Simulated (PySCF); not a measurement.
# C2H5ClFGa: core binding energies at several levels of theory

How much do the core binding energies of C2H5ClFGa (`C[CH2][Ga]([F])[Cl]`) depend on the level of theory, and what does each level cost?

Computed with PySCF 2.14.0, with density-fitted response routines of our own, on a single molecule in the gas phase. Atoms count from 0, in the outputs and in this text.

### 1 The molecule as given

10 atoms, charge 0, multiplicity 1; geometry from: PBE0-D3(BJ)/def2-SVP.

Bonds of the start (Å): C0–C1 1.52, C1–Ga2 1.95, Ga2–F3 1.75, Ga2–Cl4 2.14, C0–H5 1.10, C0–H6 1.10, C0–H7 1.10, C1–H8 1.10, C1–H9 1.10.

### 2 X-ray photoelectron lines: SCAN, X2C

Job settings and geometry (Å):

```
{"job": {"kind": "xps"}, "charge": 0, "multiplicity": 1}
C     -1.369801     0.075799     0.250437
C     -0.041265    -0.536052     0.677428
Ga     1.537395     0.334669    -0.067741
F      1.407096     1.664702    -1.202106
Cl     3.575077    -0.162087     0.370210
H     -1.501882     0.053363    -0.841582
H     -1.456289     1.127217     0.562894
H     -2.216786    -0.470107     0.695951
H      0.030387    -1.599969     0.393859
H      0.087449    -0.514058     1.772755
```

Level: delta-SCF UKS SCAN, pcX-2 on the ionised atom, pcseg-1 elsewhere, spin-free X2C.

The run is started by

```bash
> OMP_NUM_THREADS=1 python probes_run.py task.json out
```

This one command runs all jobs of the session in turn.

The log of the run:

```text
ground state, core basis on atom 0 (C), 143 functions
  cycle   1  E = -2580.26828149  |g| = 7.44e-01
  cycle   2  E = -2579.83427638  |g| = 1.71e+00
  cycle   3  E = -2580.36939887  |g| = 2.94e-01
  cycle   4  E = -2580.39016640  |g| = 6.70e-02
  cycle   5  E = -2580.39112528  |g| = 2.08e-02
  cycle   6  E = -2580.39123827  |g| = 7.42e-03
  cycle   7  E = -2580.39125367  |g| = 2.28e-03
  cycle   8  E = -2580.39125611  |g| = 3.54e-04
  E(ground) = -2580.65256842 Eh
hole in C 1s of atom 0
  cycle   1  E = -2569.13025270  |g| = 1.50e+00
  cycle   2  E = -2568.55343392  |g| = 1.75e+00
  cycle   3  E = -2569.64768162  |g| = 3.14e-01
  cycle   4  E = -2569.67876191  |g| = 1.41e-01
  cycle   5  E = -2569.68715959  |g| = 6.65e-02
  cycle   6  E = -2569.68881348  |g| = 2.25e-02
  cycle   7  E = -2569.68898150  |g| = 1.08e-02
  cycle   8  E = -2569.68904797  |g| = 2.11e-03
  cycle   9  E = -2569.68905111  |g| = 8.66e-04
  cycle  10  E = -2569.68905259  |g| = 3.01e-04
  E(ion) = -2569.94923474 Eh   <S^2> = 0.7683   hole on atom = 1.000   binding energy = 291.253 eV
ground state, core basis on atom 1 (C), 143 functions
  cycle   1  E = -2580.39314955  |g| = 5.81e-02
  cycle   2  E = -2580.39310991  |g| = 2.22e-02
  cycle   3  E = -2580.39311936  |g| = 2.11e-02
  cycle   4  E = -2580.39322793  |g| = 3.85e-03
  cycle   5  E = -2580.39323196  |g| = 6.10e-04
  cycle   6  E = -2580.39323309  |g| = 2.15e-04
  E(ground) = -2580.65428166 Eh
hole in C 1s of atom 1
  cycle   1  E = -2569.11377539  |g| = 1.51e+00
  cycle   2  E = -2568.22209185  |g| = 1.94e+00
  cycle   3  E = -2569.61067264  |g| = 4.32e-01
  cycle   4  E = -2569.63604068  |g| = 3.88e-01
  cycle   5  E = -2569.69379210  |g| = 9.47e-02
  cycle   6  E = -2569.69612218  |g| = 4.63e-02
  cycle   7  E = -2569.69738283  |g| = 7.62e-03
  cycle   8  E = -2569.69742124  |g| = 2.58e-03
  cycle   9  E = -2569.69742727  |g| = 1.10e-03
  cycle  10  E = -2569.69742868  |g| = 6.03e-04
  cycle  11  E = -2569.69742748  |g| = 1.46e-04
  E(ion) = -2569.95706350 Eh   <S^2> = 0.7710   hole on atom = 1.000   binding energy = 291.086 eV
ground state, core basis on atom 3 (F), 143 functions
  cycle   1  E = -2580.43347382  |g| = 1.27e-01
  cycle   2  E = -2580.43170628  |g| = 1.25e-01
  cycle   3  E = -2580.43301587  |g| = 8.11e-02
  cycle   4  E = -2580.43395512  |g| = 6.46e-03
  cycle   5  E = -2580.43396482  |g| = 1.41e-03
  cycle   6  E = -2580.43396751  |g| = 3.19e-04
  E(ground) = -2580.69786039 Eh
hole in F 1s of atom 3
  cycle   1  E = -2554.12181056  |g| = 2.59e+00
  cycle   2  E = -2554.01990443  |g| = 2.16e+00
  cycle   3  E = -2554.96960203  |g| = 3.68e-01
  cycle   4  E = -2554.96495205  |g| = 3.30e-01
  cycle   5  E = -2555.03701334  |g| = 3.53e-02
  cycle   6  E = -2555.03706576  |g| = 3.57e-02
  cycle   7  E = -2555.03790627  |g| = 4.08e-03
  cycle   8  E = -2555.03791537  |g| = 1.48e-03
  cycle   9  E = -2555.03791500  |g| = 5.16e-04
  cycle  10  E = -2555.03791651  |g| = 1.86e-04
  E(ion) = -2555.30844452 Eh   <S^2> = 0.7571   hole on atom = 1.000   binding energy = 690.881 eV
ground state, core basis on atom 4 (Cl), 154 functions
  cycle   1  E = -2580.57554220  |g| = 4.95e-01
  cycle   2  E = -2580.57074844  |g| = 2.00e-01
  cycle   3  E = -2580.55829763  |g| = 3.33e-01
  cycle   4  E = -2580.57722446  |g| = 1.63e-02
  cycle   5  E = -2580.57727101  |g| = 6.56e-03
  cycle   6  E = -2580.57727960  |g| = 1.38e-03
  cycle   7  E = -2580.57728122  |g| = 5.20e-04
  cycle   8  E = -2580.57728059  |g| = 1.62e-04
  E(ground) = -2580.82151129 Eh
hole in Cl 1s of atom 4
  cycle   1  E = -2475.38259542  |g| = 5.47e+00
  cycle   2  E = -2475.91295634  |g| = 2.13e+00
  cycle   3  E = -2476.32137777  |g| = 8.13e-01
  cycle   4  E = -2476.53465732  |g| = 4.71e-01
  cycle   5  E = -2476.62197327  |g| = 1.87e-01
  cycle   6  E = -2476.63104265  |g| = 8.49e-02
  cycle   7  E = -2476.63395958  |g| = 2.95e-02
  cycle   8  E = -2476.63439078  |g| = 7.67e-03
  cycle   9  E = -2476.63442038  |g| = 1.58e-03
  cycle  10  E = -2476.63442049  |g| = 1.42e-04
  E(ion) = -2476.88699548 Eh   <S^2> = 0.7520   hole on atom = 1.000   binding energy = 2828.202 eV
hole in Cl 2p of atom 4
  cycle   1  E = -2572.51932786  |g| = 1.70e+00
  cycle   2  E = -2572.54870908  |g| = 1.23e+00
  cycle   3  E = -2572.92011108  |g| = 3.66e-01
  cycle   4  E = -2572.96997645  |g| = 2.20e-01
  cycle   5  E = -2572.98775930  |g| = 7.17e-02
  cycle   6  E = -2572.98946088  |g| = 3.57e-02
  cycle   7  E = -2572.99004599  |g| = 5.34e-03
  cycle   8  E = -2572.99005631  |g| = 2.08e-03
  cycle   9  E = -2572.99005727  |g| = 1.93e-04
  E(ion) = -2573.24361316 Eh   <S^2> = 0.7519   hole on atom = 1.001   binding energy = 206.205 eV
  2p3/2 = 205.629 eV   2p1/2 = 207.282 eV
```

Run time: 27 s. Hardware: 1 thread of Arm Neoverse V1, shared host; peak memory 0.48 GiB.

Binding energies by hole, beside the orbital energy of the ground state; the difference holds orbital relaxation and, for a density functional, its self-interaction error:

| hole | stands for | environment | ΔSCF (eV; 2p as the shell's mean) | −ε (eV) | ⟨S²⟩ |
| --- | --- | --- | --- | --- | --- |
| C1s on C0 | C0 | methyl carbon | 291.25 | 274.1 | 0.768 |
| C1s on C1 | C1 | sp3 CH2 bonded to Ga | 291.09 | 274.6 | 0.771 |
| F1s on F3 | F3 | fluorine bonded to Ga | 690.88 | 665.6 | 0.757 |
| Cl1s on Cl4 | Cl4 | chlorine bonded to Ga | 2828.20 | 2763.4 | 0.752 |
| Cl2p on Cl4 | Cl4 | chlorine bonded to Ga | 206.18 | 193.3 | 0.752 |

With the spin-orbit splitting: Cl4 2p3/2 205.63, 2p1/2 207.28 eV. The table gives each 2p level as the mean over the whole 2p shell (two parts 2p3/2, one part 2p1/2), which differs a little from the single hole in the log.

### 3 X-ray photoelectron lines: B3LYP, X2C

The job, as its differences from that of step 2:

```diff
@@ -1,2 +1,2 @@
-{"job": {"kind": "xps"}, "charge": 0, "multiplicity": 1}
+{"job": {"kind": "xps", "xc": "B3LYP"}, "charge": 0, "multiplicity": 1}
 C     -1.369801     0.075799     0.250437
```

With the program's defaults for keys left out, this is: delta-SCF UKS B3LYP, pcX-2 on the ionised atom, pcseg-1 elsewhere, spin-free X2C.

The log of the run:

```text
ground state, core basis on atom 0 (C), 143 functions
  cycle   1  E = -2580.44381916  |g| = 7.03e-01
  cycle   2  E = -2580.18944644  |g| = 1.40e+00
  cycle   3  E = -2580.54599772  |g| = 1.85e-01
  cycle   4  E = -2580.55422652  |g| = 4.40e-02
  cycle   5  E = -2580.55464401  |g| = 1.03e-02
  cycle   6  E = -2580.55467084  |g| = 3.61e-03
  cycle   7  E = -2580.55467322  |g| = 6.70e-04
  cycle   8  E = -2580.55467325  |g| = 1.39e-04
  E(ground) = -2580.55890851 Eh
hole in C 1s of atom 0
  cycle   1  E = -2569.29739574  |g| = 1.51e+00
  cycle   2  E = -2568.86642254  |g| = 1.67e+00
  cycle   3  E = -2569.82258969  |g| = 2.49e-01
  cycle   4  E = -2569.84642050  |g| = 5.90e-02
  cycle   5  E = -2569.84762740  |g| = 3.41e-02
  cycle   6  E = -2569.84810968  |g| = 7.08e-03
  cycle   7  E = -2569.84813066  |g| = 3.18e-03
  cycle   8  E = -2569.84813692  |g| = 1.02e-03
  cycle   9  E = -2569.84813798  |g| = 4.32e-04
  E(ion) = -2569.85231916 Eh   <S^2> = 0.7598   hole on atom = 1.000   binding energy = 291.341 eV
ground state, core basis on atom 1 (C), 143 functions
  cycle   1  E = -2580.55611711  |g| = 4.22e-02
  cycle   2  E = -2580.55607293  |g| = 1.88e-02
  cycle   3  E = -2580.55608010  |g| = 1.81e-02
  cycle   4  E = -2580.55616247  |g| = 2.35e-03
  cycle   5  E = -2580.55616298  |g| = 4.77e-04
  E(ground) = -2580.56016322 Eh
hole in C 1s of atom 1
  cycle   1  E = -2569.28205355  |g| = 1.52e+00
  cycle   2  E = -2568.59321821  |g| = 1.85e+00
  cycle   3  E = -2569.81131326  |g| = 3.21e-01
  cycle   4  E = -2569.83570461  |g| = 2.30e-01
  cycle   5  E = -2569.85664908  |g| = 4.86e-02
  cycle   6  E = -2569.85734374  |g| = 1.97e-02
  cycle   7  E = -2569.85756766  |g| = 2.85e-03
  cycle   8  E = -2569.85757477  |g| = 1.16e-03
  cycle   9  E = -2569.85757641  |g| = 5.32e-04
  cycle  10  E = -2569.85757435  |g| = 1.98e-04
  E(ion) = -2569.86166189 Eh   <S^2> = 0.7615   hole on atom = 1.000   binding energy = 291.121 eV
ground state, core basis on atom 3 (F), 143 functions
  cycle   1  E = -2580.60416943  |g| = 8.74e-02
  cycle   2  E = -2580.60355076  |g| = 7.56e-02
  cycle   3  E = -2580.60412501  |g| = 4.65e-02
  cycle   4  E = -2580.60445109  |g| = 4.24e-03
  cycle   5  E = -2580.60445575  |g| = 8.88e-04
  cycle   6  E = -2580.60445590  |g| = 1.50e-04
  E(ground) = -2580.60824310 Eh
hole in F 1s of atom 3
  cycle   1  E = -2554.30330819  |g| = 2.61e+00
  cycle   2  E = -2554.32115145  |g| = 2.13e+00
  cycle   3  E = -2555.19477690  |g| = 2.81e-01
  cycle   4  E = -2555.20065022  |g| = 2.02e-01
  cycle   5  E = -2555.22627016  |g| = 1.28e-02
  cycle   6  E = -2555.22633178  |g| = 9.00e-03
  cycle   7  E = -2555.22638133  |g| = 1.66e-03
  cycle   8  E = -2555.22638205  |g| = 4.54e-04
  E(ion) = -2555.23012345 Eh   <S^2> = 0.7548   hole on atom = 1.000   binding energy = 690.574 eV
ground state, core basis on atom 4 (Cl), 154 functions
  cycle   1  E = -2580.73865250  |g| = 2.68e-01
  cycle   2  E = -2580.73777291  |g| = 1.02e-01
  cycle   3  E = -2580.73657611  |g| = 1.28e-01
  cycle   4  E = -2580.73933267  |g| = 9.32e-03
  cycle   5  E = -2580.73934389  |g| = 2.46e-03
  cycle   6  E = -2580.73934585  |g| = 5.65e-04
  cycle   7  E = -2580.73934371  |g| = 4.93e-05
  E(ground) = -2580.74324349 Eh
hole in Cl 1s of atom 4
  cycle   1  E = -2475.63773632  |g| = 5.52e+00
  cycle   2  E = -2476.26420977  |g| = 2.09e+00
  cycle   3  E = -2476.72450763  |g| = 6.50e-01
  cycle   4  E = -2476.84467750  |g| = 3.26e-01
  cycle   5  E = -2476.88927252  |g| = 1.07e-01
  cycle   6  E = -2476.89294531  |g| = 3.19e-02
  cycle   7  E = -2476.89335409  |g| = 9.06e-03
  cycle   8  E = -2476.89339164  |g| = 1.91e-03
  cycle   9  E = -2476.89339574  |g| = 1.19e-04
  E(ion) = -2476.89715552 Eh   <S^2> = 0.7512   hole on atom = 1.000   binding energy = 2825.796 eV
hole in Cl 2p of atom 4
  cycle   1  E = -2572.70496819  |g| = 1.66e+00
  cycle   2  E = -2572.82611990  |g| = 1.17e+00
  cycle   3  E = -2573.14830208  |g| = 2.30e-01
  cycle   4  E = -2573.16344812  |g| = 1.57e-01
  cycle   5  E = -2573.17366856  |g| = 3.17e-02
  cycle   6  E = -2573.17402136  |g| = 1.26e-02
  cycle   7  E = -2573.17408996  |g| = 1.15e-03
  cycle   8  E = -2573.17408895  |g| = 5.26e-04
  cycle   9  E = -2573.17408877  |g| = 9.14e-05
  E(ion) = -2573.17782338 Eh   <S^2> = 0.7522   hole on atom = 1.001   binding energy = 205.866 eV
  2p3/2 = 205.236 eV   2p1/2 = 206.885 eV
```

Wall time 42 s (1 thread of Arm Neoverse V1, shared host); peak memory 0.65 GiB.

Binding energies by hole, beside the orbital energy of the ground state; the difference holds orbital relaxation and, for a density functional, its self-interaction error:

| hole | stands for | environment | ΔSCF (eV; 2p as the shell's mean) | −ε (eV) | ⟨S²⟩ |
| --- | --- | --- | --- | --- | --- |
| C1s on C0 | C0 | methyl carbon | 291.34 | 277.4 | 0.760 |
| C1s on C1 | C1 | sp3 CH2 bonded to Ga | 291.12 | 277.9 | 0.761 |
| F1s on F3 | F3 | fluorine bonded to Ga | 690.57 | 671.0 | 0.755 |
| Cl1s on Cl4 | Cl4 | chlorine bonded to Ga | 2825.80 | 2771.8 | 0.751 |
| Cl2p on Cl4 | Cl4 | chlorine bonded to Ga | 205.79 | 196.0 | 0.752 |

With the spin-orbit splitting: Cl4 2p3/2 205.24, 2p1/2 206.88 eV. The table gives each 2p level as the mean over the whole 2p shell (two parts 2p3/2, one part 2p1/2), which differs a little from the single hole in the log.

### 4 Core holes by ΔSCF: PBE0, X2C

The job, as its differences from that of step 3:

```diff
@@ -1,2 +1,2 @@
-{"job": {"kind": "xps", "xc": "B3LYP"}, "charge": 0, "multiplicity": 1}
+{"job": {"kind": "xps", "xc": "PBE0"}, "charge": 0, "multiplicity": 1}
 C     -1.369801     0.075799     0.250437
```

Level: delta-SCF UKS PBE0, pcX-2 on the ionised atom, pcseg-1 elsewhere, spin-free X2C.

The log of the run:

```text
ground state, core basis on atom 0 (C), 143 functions
  cycle   1  E = -2579.78222327  |g| = 6.50e-01
  cycle   2  E = -2579.62363296  |g| = 1.17e+00
  cycle   3  E = -2579.87166213  |g| = 1.38e-01
  cycle   4  E = -2579.87620038  |g| = 3.34e-02
  cycle   5  E = -2579.87645398  |g| = 6.80e-03
  cycle   6  E = -2579.87646902  |g| = 2.38e-03
  cycle   7  E = -2579.87646947  |g| = 4.60e-04
  E(ground) = -2579.88065553 Eh
hole in C 1s of atom 0
  cycle   1  E = -2568.64110416  |g| = 1.51e+00
  cycle   2  E = -2568.34440563  |g| = 1.54e+00
  cycle   3  E = -2569.16796948  |g| = 2.35e-01
  cycle   4  E = -2569.18988998  |g| = 4.10e-02
  cycle   5  E = -2569.19043179  |g| = 2.52e-02
  cycle   6  E = -2569.19067957  |g| = 5.31e-03
  cycle   7  E = -2569.19069260  |g| = 2.60e-03
  cycle   8  E = -2569.19069799  |g| = 1.06e-03
  cycle   9  E = -2569.19069758  |g| = 3.67e-04
  E(ion) = -2569.19482373 Eh   <S^2> = 0.7629   hole on atom = 1.000   binding energy = 290.776 eV
ground state, core basis on atom 1 (C), 143 functions
  cycle   1  E = -2579.87853402  |g| = 5.83e-02
  cycle   2  E = -2579.87851523  |g| = 1.63e-02
  cycle   3  E = -2579.87850629  |g| = 1.73e-02
  cycle   4  E = -2579.87858141  |g| = 2.04e-03
  cycle   5  E = -2579.87858264  |g| = 3.43e-04
  E(ground) = -2579.88255964 Eh
hole in C 1s of atom 1
  cycle   1  E = -2568.62420150  |g| = 1.52e+00
  cycle   2  E = -2568.11137686  |g| = 1.72e+00
  cycle   3  E = -2569.15956336  |g| = 2.96e-01
  cycle   4  E = -2569.18534760  |g| = 1.80e-01
  cycle   5  E = -2569.19777922  |g| = 4.03e-02
  cycle   6  E = -2569.19830537  |g| = 1.38e-02
  cycle   7  E = -2569.19841695  |g| = 2.70e-03
  cycle   8  E = -2569.19842480  |g| = 1.12e-03
  cycle   9  E = -2569.19842647  |g| = 4.95e-04
  E(ion) = -2569.20247172 Eh   <S^2> = 0.7649   hole on atom = 1.000   binding energy = 290.620 eV
ground state, core basis on atom 3 (F), 143 functions
  cycle   1  E = -2579.92607646  |g| = 1.13e-01
  cycle   2  E = -2579.92558605  |g| = 6.94e-02
  cycle   3  E = -2579.92585048  |g| = 5.91e-02
  cycle   4  E = -2579.92640097  |g| = 4.95e-03
  cycle   5  E = -2579.92640728  |g| = 8.05e-04
  cycle   6  E = -2579.92640938  |g| = 1.45e-04
  E(ground) = -2579.93023924 Eh
hole in F 1s of atom 3
  cycle   1  E = -2553.64510665  |g| = 2.60e+00
  cycle   2  E = -2553.77167212  |g| = 2.01e+00
  cycle   3  E = -2554.54895738  |g| = 2.43e-01
  cycle   4  E = -2554.55665811  |g| = 1.52e-01
  cycle   5  E = -2554.57081552  |g| = 9.96e-03
  cycle   6  E = -2554.57087118  |g| = 3.20e-03
  cycle   7  E = -2554.57087583  |g| = 1.26e-03
  cycle   8  E = -2554.57087675  |g| = 4.90e-04
  E(ion) = -2554.57467281 Eh   <S^2> = 0.7554   hole on atom = 1.000   binding energy = 689.960 eV
ground state, core basis on atom 4 (Cl), 154 functions
  cycle   1  E = -2580.06129502  |g| = 3.32e-01
  cycle   2  E = -2580.05994777  |g| = 1.21e-01
  cycle   3  E = -2580.05851855  |g| = 1.50e-01
  cycle   4  E = -2580.06228681  |g| = 6.58e-03
  cycle   5  E = -2580.06229266  |g| = 2.01e-03
  cycle   6  E = -2580.06229322  |g| = 3.67e-04
  E(ground) = -2580.06601153 Eh
hole in Cl 1s of atom 4
  cycle   1  E = -2474.98219920  |g| = 5.51e+00
  cycle   2  E = -2475.70519837  |g| = 1.97e+00
  cycle   3  E = -2476.12536712  |g| = 5.41e-01
  cycle   4  E = -2476.20641980  |g| = 2.66e-01
  cycle   5  E = -2476.23604039  |g| = 7.84e-02
  cycle   6  E = -2476.23800573  |g| = 2.25e-02
  cycle   7  E = -2476.23821531  |g| = 5.81e-03
  cycle   8  E = -2476.23823306  |g| = 1.30e-03
  cycle   9  E = -2476.23823247  |g| = 8.64e-05
  E(ion) = -2476.24175766 Eh   <S^2> = 0.7513   hole on atom = 1.000   binding energy = 2825.202 eV
hole in Cl 2p of atom 4
  cycle   1  E = -2572.03415945  |g| = 1.66e+00
  cycle   2  E = -2572.21639807  |g| = 1.08e+00
  cycle   3  E = -2572.48575539  |g| = 1.90e-01
  cycle   4  E = -2572.49550959  |g| = 1.33e-01
  cycle   5  E = -2572.50278547  |g| = 2.46e-02
  cycle   6  E = -2572.50300721  |g| = 8.69e-03
  cycle   7  E = -2572.50303859  |g| = 9.95e-04
  cycle   8  E = -2572.50303939  |g| = 4.38e-04
  E(ion) = -2572.50654808 Eh   <S^2> = 0.7525   hole on atom = 1.001   binding energy = 205.703 eV
  2p3/2 = 205.076 eV   2p1/2 = 206.721 eV
```

It took 38 s on 1 thread of Arm Neoverse V1, shared host; peak memory 0.57 GiB.

Binding energies by hole, beside the orbital energy of the ground state; the difference holds orbital relaxation and, for a density functional, its self-interaction error:

```csv
hole,stands for,environment,ΔSCF (eV; 2p as the shell's mean),−ε (eV),⟨S²⟩
C1s on C0,C0,methyl carbon,290.78,278.8,0.763
C1s on C1,C1,sp3 CH2 bonded to Ga,290.62,279.3,0.765
F1s on F3,F3,fluorine bonded to Ga,689.96,673.4,0.755
Cl1s on Cl4,Cl4,chlorine bonded to Ga,2825.20,2776.9,0.751
Cl2p on Cl4,Cl4,chlorine bonded to Ga,205.62,197.3,0.753
```

With the spin-orbit splitting: Cl4 2p3/2 205.08, 2p1/2 206.72 eV. The table gives each 2p level as the mean over the whole 2p shell (two parts 2p3/2, one part 2p1/2), which differs a little from the single hole in the log.

(Part 1 of 3 ends here.)
